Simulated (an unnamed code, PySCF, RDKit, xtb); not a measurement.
# C5H11ClO: ranking a sample of isomers

A sample of isomers of C5H11ClO is drawn. Aim: find which of them has the lowest free energy at 298.15 K, then its properties. The sample is small against all isomers, and the most stable one of this formula need not be in it.

The funnel: GFN2-xTB relaxations, single points with a density functional, relaxations at r2SCAN-D4/def2-SVP, harmonic vibrations (at GFN2-xTB), and a last energy at a higher level. All values are calculated.

## (1) Drawing up candidates

Isomers were taken from a list of plausible structures; this is a sample, not all of them. That gives 13 candidates.

```
label                 SMILES     spin
 c091         COCC[C@H](C)Cl  singlet
 c164  C[C@H](Cl)C[C@@H](C)O  singlet
 c198           COC(C)(C)CCl  singlet
 c337         CC[C@H](CO)CCl  singlet
 c475         CC[C@H](CCl)OC  singlet
 c723           CC(C)(CO)CCl  singlet
 c784               COCCCCCl  singlet
 c820         COC[C@H](C)CCl  singlet
 c827               CCCOCCCl  singlet
 c871         CO[C@H](C)CCCl  singlet
 c921               OCCCCCCl  singlet
 c944             CC(C)OCCCl  singlet
 c955         CCOC[C@H](C)Cl  singlet
```

Candidates are built by distance geometry, with a force field where one applies, in up to four conformers (letters a to d).

## (2) First filter: tight binding

All 51 starts are relaxed the same way. One of them, c198a (taken from a list of plausible isomers, embedded by distance geometry and MMFF94), in full:

start.xyz

```xyz
18
c198a
C      2.102399     1.703051     0.733881
C     -0.183736     0.785672     0.441749
C      0.149949     0.321431    -1.030157
C     -1.035923    -0.238583     1.109616
C     -0.906002     2.173452     0.435236
Cl    -2.468202     2.186364    -0.417434
O      1.084598     0.869154     1.242963
H      1.809923     2.747084     0.693864
H      2.898791     1.703857     1.462217
H      2.469797     1.334580    -0.234640
H      0.642678     1.075350    -1.578896
H     -0.760892     0.035208    -1.549250
H      0.783729    -0.555116    -0.977983
H     -0.463538    -1.186671     1.263552
H     -1.279087     0.071420     2.166290
H     -1.946777    -0.476683     0.603945
H     -1.041883     2.514391     1.466831
H     -0.303460     2.952301    -0.073255
```

Command:

```console
$ xtb start.xyz --gfn 2 --opt
```

The log of the run, cut to the lines that bear on the results:

```text
* xtb version 6.7.1
[...]
          :  # basis functions                  45          :
[...]
          :  # electrons                        44          :
[...]
          :  Hamiltonian                  GFN2-xTB          :
[...]
          :  net charge                          0          :
          :  unpaired electrons                  0          :
[...]
   *** convergence criteria satisfied after 12 iterations ***
[...]
   *** GEOMETRY OPTIMIZATION CONVERGED AFTER 14 ITERATIONS ***
[...]
   *** convergence criteria satisfied after 3 iterations ***
[...]
         ::                     SUMMARY                     ::
         :::::::::::::::::::::::::::::::::::::::::::::::::::::
         :: total energy             -24.930135320799 Eh    ::
         :: gradient norm              0.000866062004 Eh/a0 ::
         :: HOMO-LUMO gap              6.544630534691 eV    ::
         ::.................................................::
         :: SCC energy               -25.174751351185 Eh    ::
         :: -> isotropic ES            0.025180679788 Eh    ::
         :: -> anisotropic ES          0.003669059954 Eh    ::
         :: -> anisotropic XC          0.007169594552 Eh    ::
         :: -> dispersion             -0.012584065455 Eh    ::
         :: repulsion energy           0.244616030385 Eh    ::
         :: add. restraining           0.000000000000 Eh    ::
         :: total charge               0.000000000000 e     ::
         :::::::::::::::::::::::::::::::::::::::::::::::::::::
[...]
        22        2.0000           -0.4002650             -10.8918 (HOMO)
        23                         -0.1597543              -4.3471 (LUMO)
[...]
          | TOTAL ENERGY              -24.930135320799 Eh   |
          | GRADIENT NORM               0.000866062004 Eh/α |
          | HOMO-LUMO GAP               6.544630534691 eV   |
           -------------------------------------------------
[...]
```

## (3) What the search left

51 of the 51 relaxations converged. 51 distinct structures remain, the lowest 22 here:

```
label  start           SMILES after     spin  energy (kcal/mol)
c164a  drawn  C[C@H](Cl)C[C@@H](C)O  singlet                0.0
c164b  drawn  C[C@H](Cl)C[C@@H](C)O  singlet                0.4
c164c  drawn  C[C@H](Cl)C[C@@H](C)O  singlet                0.6
c723c  drawn           CC(C)(CO)CCl  singlet                1.1
c723d  drawn           CC(C)(CO)CCl  singlet                1.6
c164d  drawn  C[C@H](Cl)C[C@@H](C)O  singlet                1.7
c723a  drawn           CC(C)(CO)CCl  singlet                2.3
c723b  drawn           CC(C)(CO)CCl  singlet                2.3
c955c  drawn         CCOC[C@H](C)Cl  singlet                3.6
c955b  drawn         CCOC[C@H](C)Cl  singlet                3.6
c091a  drawn         COCC[C@H](C)Cl  singlet                3.8
c198a  drawn           COC(C)(C)CCl  singlet                4.0
c091d  drawn         COCC[C@H](C)Cl  singlet                4.2
c091c  drawn         COCC[C@H](C)Cl  singlet                4.5
c091b  drawn         COCC[C@H](C)Cl  singlet                4.7
c337a  drawn         CC[C@H](CO)CCl  singlet                4.9
c921a  drawn               OCCCCCCl  singlet                4.9
c198c  drawn           COC(C)(C)CCl  singlet                4.9
c955d  drawn         CCOC[C@H](C)Cl  singlet                5.0
c871a  drawn         CO[C@H](C)CCCl  singlet                5.0
c944c  drawn             CC(C)OCCCl  singlet                5.1
c921b  drawn               OCCCCCCl  singlet                5.2
```

## (4) Single points on the low minima

A choice of the minima (the low ones first, few conformers of a pattern, up to a cap) and the lowest that fell apart get a single point at r2SCAN-D4/def2-SVP on the tight-binding geometry, and one at HF/STO-3G for comparison. The lowest singlets are also tried as triplets at the same geometry (label ending in t). Within 30 kcal/mol but not screened, among others: c164c, c164d, c723a, c723b, c091c, c091b, c955d, c198b, c955a, c820d and 25 more. The first, c164a:

input.yaml

```yaml
crystal:
  periodic: [false, false, false]
  atoms:
    - {symbol: C, position_ang: [0.889903, 0.617863, 2.959734]}
    - {symbol: C, position_ang: [-0.163080, 0.909106, 1.907462]}
    - {symbol: C, position_ang: [0.261557, 0.556078, 0.487334]}
    - {symbol: C, position_ang: [1.404673, 1.440828, -0.023795]}
    - {symbol: C, position_ang: [1.698997, 1.133005, -1.491551]}
    - {symbol: Cl, position_ang: [-1.632550, -0.051617, 2.294365]}
    - {symbol: O, position_ang: [1.017005, 2.789973, 0.152949]}
    - {symbol: H, position_ang: [1.740458, 1.280932, 2.820154]}
    - {symbol: H, position_ang: [0.484766, 0.786019, 3.954717]}
    - {symbol: H, position_ang: [1.226458, -0.414558, 2.890784]}
    - {symbol: H, position_ang: [-0.471528, 1.955638, 1.948520]}
    - {symbol: H, position_ang: [0.571387, -0.489103, 0.442879]}
    - {symbol: H, position_ang: [-0.595171, 0.693150, -0.174856]}
    - {symbol: H, position_ang: [2.313668, 1.243331, 0.568666]}
    - {symbol: H, position_ang: [1.946622, 0.082416, -1.613612]}
    - {symbol: H, position_ang: [2.538680, 1.729079, -1.846296]}
    - {symbol: H, position_ang: [0.826981, 1.361883, -2.099877]}
    - {symbol: H, position_ang: [1.636956, 3.354814, -0.320185]}
basis:
  gaussian:
    orbitals: def2-SVP
total_charge: 0
magnetization:
  spin_polarized: false
  initial_magnetization: 0
hamiltonian:
  xc: r2scan
  dispersion: d4
scf:
  lower_state_search: off
```

Command:

```console
$ dft run input.yaml --threads 4 --pin off --max-ram 7830MiB --events-out events.jsonl --progress --plain --runs-dir runs
```

The log of the run, cut to the lines that bear on the results:

```text
Warning: RAYON_NUM_THREADS=4 ignored (pool sized by the plan → 4); use --threads N
Functional definition: r2SCAN
  name "r2SCAN"
[...]
1766 factors; their error is unknown
[...]
mean field -19919.94817085 eV, -732.0445930530 hartree, gradient 7.0e-6 eV, S^2 0.000000; 0 other end points of the search recorded, 0 dependent functions left out
reference -19919.94818193 eV, -732.0445934603 hartree; 33, 33 occupied and 124, 124 virtual orbitals, 1766 factors
Total energy: -19920.05933830 eV, -732.0486783814 hartree
Checks for a lower state left out: stability, starts, cluster_reference, orbital_swaps, neighbouring_geometries, increment
```

Wall time 2.3 s (4 threads of Arm Neoverse V1, shared host); peak memory 0.21 GiB.

Relative energies in kcal/mol, each column from its lowest structure that stays in one piece:

```
 label                 SMILES     spin  GFN2-xTB  HF/STO-3G  r2SCAN-D4/def2-SVP
 c164a  C[C@H](Cl)C[C@@H](C)O  singlet       0.0        2.0                 0.0
 c164b  C[C@H](Cl)C[C@@H](C)O  singlet       0.4        2.7                 0.3
 c723c           CC(C)(CO)CCl  singlet       1.1        5.8                 2.6
 c723d           CC(C)(CO)CCl  singlet       1.6        6.2                 3.3
 c337a         CC[C@H](CO)CCl  singlet       4.9        5.6                 4.5
 c921a               OCCCCCCl  singlet       4.9        5.5                 6.8
 c921b               OCCCCCCl  singlet       5.2        5.9                 8.0
 c955c         CCOC[C@H](C)Cl  singlet       3.6        0.4                 8.5
 c955b         CCOC[C@H](C)Cl  singlet       3.6        0.0                 8.8
 c091a         COCC[C@H](C)Cl  singlet       3.8        0.0                 9.4
 c944a             CC(C)OCCCl  singlet       5.3        0.1                 9.4
 c871a         CO[C@H](C)CCCl  singlet       5.0        0.8                 9.9
 c944c             CC(C)OCCCl  singlet       5.1        1.4                 9.9
 c198a           COC(C)(C)CCl  singlet       4.0        3.9                10.3
 c198c           COC(C)(C)CCl  singlet       4.9        4.3                11.0
 c091d         COCC[C@H](C)Cl  singlet       4.2        2.2                11.8
c164at  C[C@H](Cl)C[C@@H](C)O  triplet         –          –               159.5
c723ct           CC(C)(CO)CCl  triplet         –          –               161.3
```

## (5) Relaxing the best candidates

6 candidates are relaxed at r2SCAN-D4/def2-SVP (chosen among the lowest in one piece, one conformer a pattern). The first, c164a:

input.yaml, as its differences from that of step 4:

```diff
@@ -24,10 +24,8 @@
     orbitals: def2-SVP
-total_charge: 0
-magnetization:
-  spin_polarized: false
-  initial_magnetization: 0
 hamiltonian:
-  xc: r2scan
+  xc: {name: r2SCAN}
   dispersion: d4
 scf:
-  lower_state_search: off
+  lower_state_search: "off"
+relax:
+  f_tol: 0.006
```

Command:

```console
$ dft run input.yaml --threads 4 --pin off --max-ram 7830MiB --events-out events.jsonl --progress --plain --runs-dir runs
```

The log of the run, cut to the lines that bear on the results:

```text
Warning: RAYON_NUM_THREADS=4 ignored (pool sized by the plan → 4); use --threads N
[...]
[... 2 set-up lines as earlier in the session ...]
[...]
1766 factors; their error is unknown
[...]
mean field -19919.94816919 eV, -732.0445929920 hartree, gradient 9.6e-6 eV, S^2 0.000000; 0 other end points of the search recorded, 0 dependent functions left out
[...]
reference -19919.94818028 eV, -732.0445933993 hartree; 33, 33 occupied and 124, 124 virtual orbitals, 1766 factors
[...]
Atom 14 at     1.912261     0.089927    -1.711033 Å, force    -0.000072     0.000056     0.000192 eV/Å
Atom 15 at     2.545956     1.746562    -1.841536 Å, force     0.000227     0.000064    -0.000443 eV/Å
Atom 16 at     0.805504     1.440425    -2.102045 Å, force    -0.000338     0.000146    -0.000379 eV/Å
Atom 17 at     1.817924     3.278743    -0.077924 Å, force     0.002928     0.002006    -0.001649 eV/Å
Dipole moment:     0.643488     0.209222    -0.300012 e Å
Checks for a lower state left out: stability, starts, cluster_reference, orbital_swaps, neighbouring_geometries, increment
```

It took 26 s on 4 threads of Arm Neoverse V1, shared host; peak memory 0.23 GiB.

Energy change by step (eV): 0.0000, -0.0430, -0.0521, -0.0536, -0.0570, -0.0579, -0.0582, -0.0582, -0.0582.

After the run. Some bond lengths: C1–C2 1.514 Å, C2–C3 1.524 Å, C3–C4 1.525 Å, C4–C5 1.522 Å, C2–Cl6 1.828 Å, C4–O7 1.422 Å, C1–H8 1.102 Å, C1–H9 1.099 Å, C1–H10 1.102 Å, C2–H11 1.099 Å, C3–H12 1.104 Å, C3–H13 1.103 Å, C4–H14 1.112 Å, C5–H15 1.101 Å, C5–H16 1.103 Å, C5–H17 1.102 Å. Some angles: C1–C2–C3 114.9°, C1–C2–Cl6 109.1°, C3–C2–Cl6 107.9°, C2–C3–C4 113.2°, C3–C4–C5 111.8°, C3–C4–O7 106.7°, C5–C4–O7 111.4°, C1–C2–H11 110.2°, C3–C2–H11 109.4°, Cl6–C2–H11 104.9°.

## (6) After refinement

```
label     spin  r2SCAN-D4/def2-SVP (kcal/mol)  r2SCAN-D4/def2-SVP, relaxed (kcal/mol)  time
c164a  singlet                            0.0                                     0.0  26 s
c723c  singlet                            2.6                                     2.8  21 s
c337a  singlet                            4.5                                     4.4  20 s
c921a  singlet                            6.8                                     6.8  31 s
c955c  singlet                            8.5                                     8.9  22 s
c091a  singlet                            9.4                                     9.6  25 s
```

c164a: Some bond lengths: C1–C2 1.514 Å, C2–C3 1.524 Å, C3–C4 1.525 Å, C4–C5 1.522 Å, C2–Cl6 1.828 Å, C4–O7 1.422 Å, C1–H8 1.102 Å, C1–H9 1.099 Å, C1–H10 1.102 Å, C2–H11 1.099 Å, C3–H12 1.104 Å, C3–H13 1.103 Å, C4–H14 1.112 Å, C5–H15 1.101 Å, C5–H16 1.103 Å, C5–H17 1.102 Å. Some angles: C1–C2–C3 114.9°, C1–C2–Cl6 109.1°, C3–C2–Cl6 107.9°, C2–C3–C4 113.2°, C3–C4–C5 111.8°, C3–C4–O7 106.7°, C5–C4–O7 111.4°, C1–C2–H11 110.2°, C3–C2–H11 109.4°, Cl6–C2–H11 104.9°.

c723c: Some bond lengths: C1–C2 1.530 Å, C2–C3 1.532 Å, C2–C4 1.546 Å, C2–C5 1.531 Å, C5–Cl6 1.807 Å, C4–O7 1.409 Å, C1–H8 1.102 Å, C1–H9 1.103 Å, C1–H10 1.100 Å, C3–H11 1.100 Å, C3–H12 1.103 Å, C3–H13 1.103 Å, C4–H14 1.104 Å, C4–H15 1.110 Å, O7–H16 0.966 Å, C5–H17 1.101 Å. Some angles: C1–C2–C3 110.4°, C1–C2–C4 108.5°, C1–C2–C5 111.0°, C3–C2–C4 109.6°, C3–C2–C5 110.9°, C4–C2–C5 106.3°, C2–C4–O7 114.1°, C2–C5–Cl6 113.6°, C2–C1–H8 110.9°, C2–C1–H9 111.2°.

c337a: Some bond lengths: C1–C2 1.524 Å, C2–C3 1.532 Å, C3–C4 1.523 Å, C3–C5 1.522 Å, C5–Cl6 1.814 Å, C4–O7 1.413 Å, C1–H8 1.101 Å, C1–H9 1.103 Å, C1–H10 1.102 Å, C2–H11 1.104 Å, C2–H12 1.105 Å, C3–H13 1.110 Å, C4–H14 1.109 Å, C4–H15 1.110 Å, O7–H16 0.964 Å, C5–H17 1.098 Å. Some angles: C1–C2–C3 114.4°, C2–C3–C4 110.9°, C2–C3–C5 114.3°, C4–C3–C5 111.2°, C3–C4–O7 108.5°, C3–C5–Cl6 112.3°, C1–C2–H11 109.8°, C1–C2–H12 109.4°, C3–C2–H11 108.0°, C3–C2–H12 108.6°.

c921a: Some bond lengths: C1–C2 1.526 Å, C2–C3 1.529 Å, C3–C4 1.526 Å, C4–C5 1.515 Å, C5–Cl6 1.811 Å, C1–O7 1.414 Å, O7–H8 0.967 Å, C1–H9 1.110 Å, C1–H10 1.103 Å, C2–H11 1.107 Å, C2–H12 1.106 Å, C3–H13 1.105 Å, C3–H14 1.103 Å, C4–H15 1.105 Å, C4–H16 1.106 Å, C5–H17 1.101 Å. Some angles: C1–C2–C3 114.0°, C2–C1–O7 113.0°, C2–C3–C4 113.8°, C3–C4–C5 114.0°, C4–C5–Cl6 112.2°, C1–C2–H11 109.2°, C1–C2–H12 108.4°, C3–C2–H11 108.9°, C3–C2–H12 110.2°, C2–C1–H9 109.6°.

[end of part 1 of 3]
